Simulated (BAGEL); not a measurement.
**GeHF3 (SMILES [F][GeH]([F])[F]): PBE0/aug-cc-pVDZ (density fitting with qzvpp-jkfit)**

Aim: the energy change on altering one bond length of GeHF3 at PBE0/aug-cc-pVDZ (density fitting with qzvpp-jkfit), from 2 runs. 

The results are computed with BAGEL 1.2.2.

3 further runs of the same task are left out: 1 that didn't finish, 2 set aside as unsound or not needed.

## (1) The structure to begin with

GeHF3 has 5 atoms, charge 0, and is taken as a singlet. As SMILES, `[F][GeH]([F])[F]`. The coordinates come from a PBE0-D4/def2-TZVP relaxation.

Bond lengths: F1–Ge2 1.707 Å, Ge2–F3 1.707 Å, Ge2–F4 1.707 Å, Ge2–H5 1.516 Å. Angles: F1–Ge2–F3 106.4°, F1–Ge2–F4 106.4°, F3–Ge2–F4 106.4°, F1–Ge2–H5 112.4°, F3–Ge2–H5 112.4°, F4–Ge2–H5 112.4°.

## (2) A single-point energy at PBE0/aug-cc-pVDZ (density fitting with qzvpp-jkfit)

calc.json reads:

```json
{ "bagel": [

{
  "title": "molecule",
  "basis": "aug-cc-pvdz.json",
  "df_basis": "qzvpp-jkfit",
  "angstrom": true,
  "geometry": [
    { "atom": "F", "xyz": [      -0.249800,      -0.734100,       1.483000 ] },
    { "atom": "Ge", "xyz": [       0.095600,      -0.008700,      -0.023300 ] },
    { "atom": "F", "xyz": [      -0.673100,       1.515700,      -0.011300 ] },
    { "atom": "F", "xyz": [      -0.708100,      -0.944000,      -1.204000 ] },
    { "atom": "H", "xyz": [       1.585200,       0.097300,      -0.285700 ] }
  ]
},

{
  "title": "ks",
  "xc_func": "pbe0"
},

{
  "title": "print",
  "file": "orbitals.molden",
  "orbitals": true
}

]}
```

The basis set aug-cc-pVDZ is read from a file made from the Basis Set Exchange's data (not shown).

On the command line:

```console
BAGEL_NUM_THREADS=1 BAGEL calc.json > calc.out
```

Log:

```text
* using 1 threads per process

  ===============================================================
  ===============================================================

  *** Geometry ***

  { "atom" : "F", "xyz" : [     -0.472054,     -1.387248,      2.802464 ] },
  { "atom" : "Ge", "xyz" : [      0.180658,     -0.016441,     -0.044031 ] },
  { "atom" : "F", "xyz" : [     -1.271975,      2.864258,     -0.021354 ] },
  { "atom" : "F", "xyz" : [     -1.338115,     -1.783901,     -2.275230 ] },
  { "atom" : "H", "xyz" : [      2.995594,      0.183870,     -0.539895 ] },

  Number of auxiliary basis functions:      515

  Since a DF basis is specified, we compute 2- and 3-index integrals:
    o Being stored without compression. Storage requirement is 0.054 GB

  Number of basis functions:      114
  Number of electrons      :       60

    * METHOD: MOLECULE                             0.46

  *** Kohn-Sham DFT ***

    * Removing 7741 points whose weight is below 1.00e-10
    * Grid points: 66789

  === Nuclear Repulsion ===
   331.3393716094

       - DIIS with orbital gradients will be used.

  === KS iteration (pbe0 / aug-cc-pvdz.json) ===
      0      -2350.00752067          0.12097272           0.68
      1      -2263.92149231          0.24061722           0.45
      2      -2357.27511108          0.12808777           0.47
      3      -2373.35010918          0.04933953           0.57
      4      -2375.07320150          0.04585177           0.62
      5      -2376.68852646          0.00365047           0.62
      6      -2376.70406768          0.00102751           0.61
      7      -2376.70449579          0.00044287           0.64
      8      -2376.70464010          0.00005958           0.62
      9      -2376.70464276          0.00002401           0.63
     10      -2376.70464320          0.00001034           0.58
     11      -2376.70464330          0.00000094           0.35
     12      -2376.70464330          0.00000037           0.63
     13      -2376.70464330          0.00000005           0.68
     14      -2376.70464330          0.00000001           0.57
    * SCF iteration converged.

    * Permanent dipole moment:
           (   -0.975294,    -0.069207,     0.171537) a.u.

    * METHOD: KS                                   9.31

    * METHOD: PRINT                                0.01

  ===============================================================
```

Run time: 10 s. Hardware: 1 thread of Intel Xeon 6975P-C (Granite Rapids), shared host; peak memory 0.41 GiB.

## (3) The distorted shape

calc.json reads:

```json
{ "bagel": [

{
  "title": "molecule",
  "basis": "aug-cc-pvdz.json",
  "df_basis": "qzvpp-jkfit",
  "angstrom": true,
  "geometry": [
    { "atom": "F", "xyz": [   -0.422508,   -1.096816,    2.236183 ] },
    { "atom": "Ge", "xyz": [    0.095600,   -0.008700,   -0.023300 ] },
    { "atom": "F", "xyz": [   -0.673100,    1.515700,   -0.011300 ] },
    { "atom": "F", "xyz": [   -0.708100,   -0.944000,   -1.204000 ] },
    { "atom": "H", "xyz": [    1.585200,    0.097300,   -0.285700 ] }
  ]
},
{
  "title": "ks",
  "xc_func": "pbe0"
},
{
  "title": "print",
  "file": "orbitals.molden",
  "orbitals": true
}

]}
```

The basis set aug-cc-pVDZ is read from a file made from the Basis Set Exchange's data (not shown).

On the command line:

```console
BAGEL_NUM_THREADS=1 BAGEL calc.json > calc.out
```

Log:

```text
* using 1 threads per process

  ===============================================================
  ===============================================================

  *** Geometry ***

  { "atom" : "F", "xyz" : [     -0.798424,     -2.072682,      4.225773 ] },
  { "atom" : "Ge", "xyz" : [      0.180658,     -0.016441,     -0.044031 ] },
  { "atom" : "F", "xyz" : [     -1.271975,      2.864258,     -0.021354 ] },
  { "atom" : "F", "xyz" : [     -1.338115,     -1.783901,     -2.275230 ] },
  { "atom" : "H", "xyz" : [      2.995594,      0.183870,     -0.539895 ] },

  Number of auxiliary basis functions:      515

  Since a DF basis is specified, we compute 2- and 3-index integrals:
    o Being stored without compression. Storage requirement is 0.054 GB

  Number of basis functions:      114
  Number of electrons      :       60

    * METHOD: MOLECULE                             0.47

  *** Kohn-Sham DFT ***

    * Removing 6950 points whose weight is below 1.00e-10
    * Grid points: 67580

  === Nuclear Repulsion ===
   294.6422544560

       - DIIS with orbital gradients will be used.

  === KS iteration (pbe0 / aug-cc-pvdz.json) ===
      0      -2325.64725122          0.09247495           0.52
      1      -2096.48948124          0.24584836           0.43
      2      -2328.48135928          0.09414511           0.63
      3      -2258.39438041          0.24430770           0.62
      4      -2237.62658590          0.39874046           0.63
      5      -2281.80805247          0.26646646           0.63
      6      -2308.90851584          0.28702129           0.44
      7      -2144.30206985          0.29982889           0.50
      8      -2323.57770986          0.13676867           0.58
      9      -2323.01043015          0.21698496           0.61
     10      -2364.31861228          0.12642849           0.63
     11      -2375.23166939          0.03330881           0.61
     12      -2375.65206207          0.03511996           0.63
     13      -2376.36896587          0.01368156           0.63
     14      -2376.49628678          0.01049812           0.64
     15      -2376.58915493          0.00094231           0.43
     16      -2376.58989546          0.00026817           0.57
     17      -2376.58994563          0.00010309           0.66
     18      -2376.58995393          0.00004223           0.66
     19      -2376.58995517          0.00002225           0.66
     20      -2376.58995552          0.00000943           0.55
     21      -2376.58995560          0.00000245           0.44
     22      -2376.58995560          0.00000038           0.49
     23      -2376.58995560          0.00000014           0.41
     24      -2376.58995560          0.00000005           0.57
     25      -2376.58995560          0.00000003           0.63
     26      -2376.58995560          0.00000000           0.64
    * SCF iteration converged.

    * Permanent dipole moment:
           (   -1.256549,    -0.685298,     1.450480) a.u.

    * METHOD: KS                                  15.87

    * METHOD: PRINT                                0.02

  ===============================================================
```

Wall time 17 s (1 thread of Intel Xeon 6975P-C (Granite Rapids), shared host); peak memory 0.42 GiB.

## (4) What came out

Level: PBE0/aug-cc-pVDZ (density fitting with qzvpp-jkfit).

```
                                                          quantity           value
                                         first shape: total energy  -2376.70464 Eh
                                        first shape: dipole moment          2.52 D
                                          first shape: HOMO energy       -11.42 eV
                                          first shape: LUMO energy        -0.86 eV
                                        first shape: HOMO–LUMO gap        10.56 eV
                                     distorted shape: total energy  -2376.58996 Eh
                                    distorted shape: dipole moment          5.18 D
                                      distorted shape: HOMO energy        -9.36 eV
                                      distorted shape: LUMO energy        -4.45 eV
                                    distorted shape: HOMO–LUMO gap         4.92 eV
energy change with the F1–Ge2 bond stretched from 1.707 to 2.561 Å        3.121 eV
```

What this shows: With the F1–Ge2 bond stretched from 1.707 to 2.561 Å the energy rises by 3.12 eV (301 kJ/mol). The first shape isn't relaxed at this level, so the change isn't measured from a minimum.
